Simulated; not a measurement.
# CdTeSe3: what a guessed cell relaxes into, part 3 of 3

The task: take a trial cell of CdTeSe3 to zero force and stress.

DFT PBE, scalar-relativistic, plane waves, PAW.

### Step 4. Full relaxation

The end of the coarse run is made exact in the group found at a tolerance of 0.06 Å and reduced to its primitive cell, now 5 atoms.

input.yaml

```yaml
crystal:
  lattice:
    - [5.1822194487, 0.0, 0.0]
    - [0.0, 5.1822194487, 0.0]
    - [0.0, 0.0, 5.1822194487]
  atoms:
    - { symbol: Cd, position: [0.0, 0.0, 0.0] }
    - { symbol: Te, position: [0.5, 0.5, 0.5] }
    - { symbol: Se, position: [0.5, 0.0, 0.0] }
    - { symbol: Se, position: [0.0, 0.5, 0.0] }
    - { symbol: Se, position: [0.0, 0.0, 0.5] }
basis:
  ecutwfc: 420
kpoints:
  mp_grid: { grid: [8, 8, 8] }
hamiltonian:
  xc: pbe
scf:
  occupations: { method: gaussian, width: 0.1 }
output:
  forces: true
  stress: true
  eigenvalues: true
relax:
  adjacent_minimum: "off"
  f_tol: 0.01
  max_steps: 80
  cell: { stress_tol: 0.05 }
```

Launch:

```
$ dft run input.yaml --threads 1 --pin off --max-ram 2560MiB --backend cpu --events-out ev --progress --plain --runs-dir out
```

Standard output:

```text
Warning: RAYON_NUM_THREADS=1 ignored (pool sized by the plan → 1); use --threads N
Engine: dft, aarch64-unknown-linux-gnu
Pseudopotentials: kind: paw
Pseudopotential: Cd, paw, valence charge 20, recommended cutoff 420 eV (normal), Cd.paw
Pseudopotential: Te, paw, valence charge 16, recommended cutoff 420 eV (normal), Te.paw
Pseudopotential: Se, paw, valence charge 16, recommended cutoff 420 eV (normal), Se.paw
Functional definition: PBE
  parameter kappa = 0.804
  parameter beta = 0.06672455060314922
  exchange = pbe_x(kappa = kappa, mu = beta*pi^2/3)
  correlation = pbe_c(beta = beta)
Crystal: 5 atoms, lattice volume = 139.171 Å³
Basis set: ecut = 420 eV, 2721 PW (Γ), exchange–correlation on 72×72×72 points (8 copies of the dense FFT grid, shifted against one another)
Bands: 51, of which v1, the nominal top of the filled ones, is band 42 counted from 1 (41 counted from 0)
Symmetry: 48 space group operations
Space group: Pm-3m (ITA 221), of the structure as read, at distance tolerance 5.2e-5 Å
k-points: 35 of 512
Non-local potential: Cd, projectors of the file, l = 0: 3, l = 1: 2, l = 2: 2, l = 3: 1
Non-local potential: Te, projectors of the file, l = 0: 2, l = 1: 2, l = 2: 2, l = 3: 2
Non-local potential: Se, projectors of the file, l = 0: 2, l = 1: 2, l = 2: 3, l = 3: 1
PAW form: soft (Blöchl's): semilocal exchange-correlation on the pseudo side does not see the compensation charge
PAW one-centre angular grid: Cd, 590 points (default); XC on 64 Gauss nodes
PAW one-centre angular grid: Te, 590 points (default); XC on 64 Gauss nodes
PAW one-centre angular grid: Se, 590 points (default); XC on 64 Gauss nodes
Initial density: superposition of atomic densities (neutral atoms: chi_scale 0, normalization atom), corrected by the library's trained network
Initial wavefunctions: pseudopotential atomic-orbital guess
Functional: x = pbe(κ = 0.804, μ = 0.2195149727645171), c = pbe(β = 0.06672455060314922)
SCF iter   1: F=—  HF=-31638.861247 eV  |F-HF|=—  |Δ(HF+E_count)|=         —  Δρ=1.25e-3  dr2=2.99e-3  ethr=1.77e-3  ⟨swp⟩=8.1  Hψ=7026  notcnv=0  defer=25
preconditioner: auto → LDOS  [metal: Δε(μ)=0.036 eV  Ē_g=10.700 eV  σ=0.100 eV  W_gap=0.20  n_scr=32 (ndim 8)  ℏωp=18.9 eV  f_vac=0.023  D(μ)=4.21/eV (n_scr^D=26)  β→1.0]
SCF iter   2: F=—  HF=-31638.862742 eV  |F-HF|=—  |Δ(HF+E_count)|=   1.50e-3  Δρ=5.14e-4  dr2=3.99e-4  ethr=3.56e-6  ⟨swp⟩=2.3  Hψ=2883  notcnv=0  defer=36
SCF iter   3: F=—  HF=-31638.862632 eV  |F-HF|=—  |Δ(HF+E_count)|=   1.10e-4  Δρ=1.04e-4  dr2=1.56e-5  ethr=4.75e-7  ⟨swp⟩=2.1  Hψ=2408  notcnv=0  defer=36
SCF iter   4: F=—  HF=-31638.862474 eV  |F-HF|=—  |Δ(HF+E_count)|=   1.58e-4  Δρ=4.67e-5  dr2=1.98e-6  ethr=1.85e-8  ⟨swp⟩=2.0  Hψ=3157  notcnv=0  defer=36
SCF iter   5: F=—  HF=-31638.862474 eV  |F-HF|=—  |Δ(HF+E_count)|=   3.26e-7  Δρ=1.42e-5  dr2=2.27e-7  ethr=2.36e-9  ⟨swp⟩=2.0  Hψ=3040  notcnv=0  defer=36
SCF iter   6: F=-31638.862474 eV  HF=-31638.862474 eV  |F-HF|=1.32e-8  |Δ(HF+E_count)|=   1.75e-8  Δρ=3.71e-6  dr2=2.55e-8  ethr=1.19e-10  ⟨swp⟩=9.6  Hψ=7780  notcnv=0
SCF 1 converged in 6 iterations: F = -31638.862474 eV  dr2 = 2.55e-8
relax step   1: F+E_penalty+E_count = -31638.86247382 eV  Δ(F+E_penalty+E_count) = +0.000e0 eV  max|allowed force component| = 3.276e-29 eV/Å  Δτ_max = 0.0000 Å  P = -0.073 GPa  Ω = 139.171 Å³  (6 SCF iters, dr2 threshold 1.00e-7 eV, accepted)
Crystal: 5 atoms, lattice volume = 138.938 Å³
Initial density: handed on by an earlier stage of this run
Initial wavefunctions: those handed on with the density
iter 1 solved again at ethr=7.73e-9 eV; its pass at ethr=3.10e-3 eV (dr2=6.49e-6 eV) is discarded
SCF iter   1: F=—  HF=-31638.862712 eV  |F-HF|=—  |Δ(HF+E_count)|=         —  Δρ=3.19e-5  dr2=3.30e-6  ethr=7.73e-9  ⟨swp⟩=2.5  Hψ=7568  notcnv=0
preconditioner: auto → LDOS  [metal: Δε(μ)=0.041 eV  Ē_g=10.709 eV  σ=0.100 eV  W_gap=0.22  n_scr=32 (ndim 8)  ℏωp=18.9 eV  f_vac=0.021  D(μ)=4.19/eV (n_scr^D=26)  β→1.0]
SCF iter   2: F=—  HF=-31638.862559 eV  |F-HF|=—  |Δ(HF+E_count)|=   1.53e-4  Δρ=7.93e-6  dr2=9.39e-8  ethr=3.92e-9  ⟨swp⟩=2.0  Hψ=2265  notcnv=0
SCF iter   3: F=-31638.862559 eV  HF=-31638.862559 eV  |F-HF|=6.97e-9  |Δ(HF+E_count)|=   1.70e-8  Δρ=2.89e-6  dr2=1.06e-8  ethr=1.59e-11  ⟨swp⟩=7.2  Hψ=7957  notcnv=0
SCF 2 converged in 3 iterations: F = -31638.862559 eV  dr2 = 1.06e-8
relax step   2: F+E_penalty+E_count = -31638.86255902 eV  Δ(F+E_penalty+E_count) = -8.520e-5 eV  max|allowed force component| = 5.890e-30 eV/Å  Δτ_max = 0.0000 Å  P = +0.000 GPa  Ω = 138.938 Å³  energy of the carried Pulay correction = +3.223e-5 eV  (3 SCF iters, dr2 threshold 1.34e-8 eV, accepted)
Initial wavefunctions: pseudopotential atomic-orbital guess (no wavefunctions were taken with the density)
iter 1 solved again at ethr=1.35e-7 eV; its pass at ethr=3.10e-3 eV (dr2=1.13e-4 eV) is discarded
SCF iter   1: F=—  HF=-31638.862681 eV  |F-HF|=—  |Δ(HF+E_count)|=         —  Δρ=3.01e-6  dr2=1.00e-8  ethr=1.35e-7  ⟨swp⟩=3.2  Hψ=11432  notcnv=0
eigensolver tolerance schedule: the retry pair's looser diagonalisation over-reported the residual by 11273.25 of it (diagonalisation noise at 0.96 of the residual, at the tolerance the schedule requests for it); recorded, not acted on — ethr = c·dr2/N_el stays at c = 1.0e-1
preconditioner: auto → LDOS  [metal: Δε(μ)=0.042 eV  Ē_g=10.708 eV  σ=0.100 eV  W_gap=0.22  n_scr=32 (ndim 8)  ℏωp=18.9 eV  f_vac=0.021  D(μ)=4.19/eV (n_scr^D=26)  β→1.0]
SCF iter   2: F=—  HF=-31638.862529 eV  |F-HF|=—  |Δ(HF+E_count)|=   1.52e-4  Δρ=1.80e-6  dr2=2.85e-9  ethr=1.20e-11  ⟨swp⟩=3.2  Hψ=3921  notcnv=0
SCF iter   3: F=—  HF=-31638.862529 eV  |F-HF|=—  |Δ(HF+E_count)|=  4.73e-10  Δρ=5.98e-7  dr2=1.73e-10  ethr=3.40e-12  ⟨swp⟩=2.1  Hψ=3209  notcnv=0
SCF iter   4: F=-31638.862529 eV  HF=-31638.862529 eV  |F-HF|=2.18e-11  |Δ(HF+E_count)|=  1.96e-10  Δρ=1.68e-7  dr2=2.26e-11  ethr=1.00e-12  ⟨swp⟩=7.2  Hψ=7544  notcnv=0
SCF 3 converged in 4 iterations: F = -31638.862529 eV  dr2 = 2.26e-11
relax step   3: F+E_penalty+E_count = -31638.86252930 eV  Δ(F+E_penalty+E_count) = +2.972e-5 eV  max|allowed force component| = 4.786e-30 eV/Å  Δτ_max = 0.0000 Å  P = +0.001 GPa  Ω = 138.938 Å³  stress off target by 5.86e-4 GPa  SCF on the basis re-selected at this cell (its energy is not comparable with the rows above)  (4 SCF iters)
basis re-selected at this cell: Δ(F+E_penalty+E_count) = +2.972e-5 eV, ΔP = +0.000 GPa vs the last step (what re-selecting the basis moved, of the pressure what is left beyond the Pulay correction that the steps carried, after the strain that the cell walked since its last selection, with what the two solves' SCF thresholds leave and, on support functions, any second-order correction that the steps lacked; it is no measure of the basis error at this ecutwfc). This SCF's stress stands 5.86e-4 GPa from its target on what of the cell is left free (relax.cell.stress_tol is 5.00e-2 GPa) and its largest allowed force component is 4.79e-30 eV/Å (relax.f_tol is 1.00e-2 eV/Å): within both
SCF converged after 4 iterations
Free energy (F): -31638.862529 eV
Harris-Foulkes:  -31638.862529 eV  (|F-HF|=2.18e-11)
Internal energy: -31638.841554 eV  (E = F + TS)
E sigma→0 (E₀):  -31638.852042 eV
Entropy (-TS):   -0.020975 eV (-4.195 meV/atom)
Fermi energy:    7.685565 eV
--- Per-component energies (eV) ---
  E_band       = -1947.148971
  E_kinetic    = 1033.106859
  E_local      = -12854.385232  (includes V_loc(G=0)·N_el)
  E_nonlocal   = -2063.292339
  E_hartree    = 6407.125617
  E_xc         = -608.954886
  E_vxc        = -614.032181  (∫ρ·V_xc dr)
  E_paw        = -14478.865708  (= ΣΔE_a)
  E_vpaw       = -262.795208  (= ΣTr[D̂ρ^β])
  E_aug_tail   = -0.001874  (compensation charges beyond the density's cutoff)
  E_ewald      = -9073.573992
  E_smearing   = -0.020975  (= −TS)
  E_closure    = 0.000000  (closes the sum)
  Σ components = -31638.862529   (vs F -31638.862529, Δ=0.00e0)
--- Forces (eV/Å), atoms counted from 1 ---
  atom   1  Cd    -0.00000000     0.00000000     0.00000000
  atom   2  Te     0.00000000     0.00000000     0.00000000
  atom   3  Se    -0.00000000    -0.00000000     0.00000000
  atom   4  Se    -0.00000000    -0.00000000     0.00000000
  atom   5  Se    -0.00000000    -0.00000000     0.00000000
  max |Σ_I F_I| component: 6.67e-30 eV/Å
--- Stress (GPa, compression-positive) ---
        0.000586       0.000000       0.000000
        0.000000       0.000586       0.000000
        0.000000       0.000000       0.000586
  P = ⅓ Tr σ = 0.0006 GPa (0.006 kbar)
--- Band table (eV; the first three rows and the last of 35) ---
  k-point 0: bands = ["-94.7317", "-55.7964", "-55.7964", "-55.7964", "-39.6848", "-39.6842", "-39.6842", "-39.6665", "-39.6665", "-39.6665", "-39.6650", "-39.6650", "-39.6650", "-39.6291", "-39.6291", "-39.6284", "-39.6284", "-39.6284", "-39.6284", "-29.4731", "-29.4731", "-29.4715", "-29.4715", "-29.4715", "-5.6793", "-4.5261", "-4.5261", "-2.4213", "-0.6657", "-0.6657", "-0.6657", "0.0150", "0.0150", "3.5698", "3.5698", "3.5698", "6.3123", "6.3123", "6.3123", "6.9278", "6.9278", "6.9278", "8.5171", "8.8633", "8.8633", "8.8633", "12.8483", "12.8483", "13.8584", "13.8584", "13.8584"]
  k-point 1: bands = ["-94.7317", "-55.7964", "-55.7964", "-55.7964", "-39.6848", "-39.6842", "-39.6842", "-39.6665", "-39.6664", "-39.6664", "-39.6650", "-39.6650", "-39.6650", "-39.6291", "-39.6291", "-39.6285", "-39.6284", "-39.6284", "-39.6284", "-29.4731", "-29.4730", "-29.4715", "-29.4715", "-29.4715", "-5.6295", "-4.5267", "-4.5242", "-2.4465", "-0.6726", "-0.6726", "-0.6656", "-0.1760", "0.0157", "3.6356", "3.6356", "3.7862", "6.1158", "6.2553", "6.2553", "6.8520", "6.9030", "6.9030", "8.4739", "8.7682", "8.7682", "9.1117", "13.0677", "13.1088", "13.9333", "14.1487", "14.1487"]
  k-point 2: bands = ["-94.7317", "-55.7964", "-55.7964", "-55.7964", "-39.6847", "-39.6842", "-39.6841", "-39.6665", "-39.6662", "-39.6662", "-39.6652", "-39.6652", "-39.6650", "-39.6291", "-39.6290", "-39.6285", "-39.6284", "-39.6284", "-39.6284", "-29.4730", "-29.4730", "-29.4715", "-29.4715", "-29.4715", "-5.4939", "-4.5423", "-4.5195", "-2.4990", "-0.6890", "-0.6890", "-0.6653", "-0.5914", "0.0174", "3.8172", "3.8172", "4.2731", "5.8414", "6.0245", "6.0245", "6.6828", "6.9405", "6.9405", "7.8621", "8.5340", "8.5340", "10.1860", "13.6822", "13.8058", "14.1579", "14.9317", "14.9317"]
  k-point 34: bands = ["-94.7318", "-55.7965", "-55.7965", "-55.7965", "-39.6839", "-39.6839", "-39.6839", "-39.6658", "-39.6658", "-39.6658", "-39.6656", "-39.6656", "-39.6656", "-39.6289", "-39.6289", "-39.6289", "-39.6286", "-39.6283", "-39.6283", "-29.4730", "-29.4730", "-29.4715", "-29.4715", "-29.4715", "-4.4603", "-4.4603", "-4.4603", "-2.6258", "-1.2906", "-1.2906", "-0.7694", "-0.7694", "-0.7694", "1.1183", "4.0710", "4.0710", "4.0710", "8.1261", "8.1261", "8.1261", "8.4860", "8.4860", "8.7997", "8.7997", "8.7997", "12.6581", "12.6581", "12.6581", "15.0753", "15.6154", "15.6154"]
--- Relaxed structure (2 steps of the walk, 2 accepted, 1 SCFs on fresh bases) ---
  F+E_penalty+E_count = -31638.86252930 eV   max|allowed force component| = 4.786e-30 eV/Å   (the final SCF, on the basis selected at the relaxed cell)
  cell:  # Å, volume = 138.9378 Å³
    - [5.17932845340507, 6.419766481290787e-35, 6.419766481290787e-35]
    - [6.419766481290787e-35, 5.17932845340507, -6.419766481290787e-35]
    - [6.419766481290787e-35, -6.419766481290787e-35, 5.17932845340507]
  atoms:
    - { symbol: Cd, position: [-6.194031866887878e-37, 5.32299613560677e-38, -5.081041765806462e-38] }
    - { symbol: Te, position: [0.5, 0.5, 0.5] }
    - { symbol: Se, position: [0.5, -3.1454068074040407e-38, 9.678174792010788e-39] }
    - { symbol: Se, position: [1.5485079667219666e-37, 0.5, -2.419543698002697e-39] }
    - { symbol: Se, position: [1.6694851516221148e-37, -4.355178656405523e-38, 0.5] }
```

It took 43 s on 1 thread of Arm Neoverse V1, shared host; peak memory 0.51 GiB.

Relaxation path:

```csv
step,energy from step 1 (eV/cell),largest force component (eV/Å),pressure (GPa),volume (Å³)
1,0.0000,0.0000,-0.07,139.17
2,-0.0001,0.0000,0.00,138.94
3,-0.0001,0.0000,0.00,138.94
```

Step 1 is the start. Step 3 repeats the geometry before it on a plane-wave basis chosen anew for that cell, so its energy need not be comparable with the rows above.

|  | before | after | change |
| --- | --- | --- | --- |
| a (Å) | 5.182 | 5.179 | -0.1 % |
| b (Å) | 5.182 | 5.179 | -0.1 % |
| c (Å) | 5.182 | 5.179 | -0.1 % |
| volume (Å³/atom) | 27.83 | 27.79 | -0.2 % |
| shortest distance (Å) | 2.591 | 2.590 | -0.1 % |
| space group (0.01 Å) | Pm-3m | Pm-3m | same |

The run keeps the 48 symmetry operations of the start, so it could not have lowered the symmetry.

### Step 5. What came out

This closing draws on all 3 parts. Changes of volume or cell count from the first structure of part 1.

| quantity | value |
| --- | --- |
| symmetry at the end (tolerance 0.05 Å) | space group Pm-3m (No. 221) |
| conventional cell | a = 5.179 Å, b = 5.179 Å, c = 5.179 Å, α = 90.00°, β = 90.00°, γ = 90.00° |
| volume | 27.79 Å³/atom |
| energy over the elements | +0.56 eV/atom |
| gap on the mesh | none (metal) |

The symmetry goes from space group Fm-3m (No. 225) to space group Pm-3m (No. 221), and the volume per atom shrinks by 19.6 % from the first guess. With a positive formation energy it can't be a ground state. No finished test with a distortion of lower symmetry is shown, so the end may be a saddle point. The runs treat Te without spin-orbit coupling.
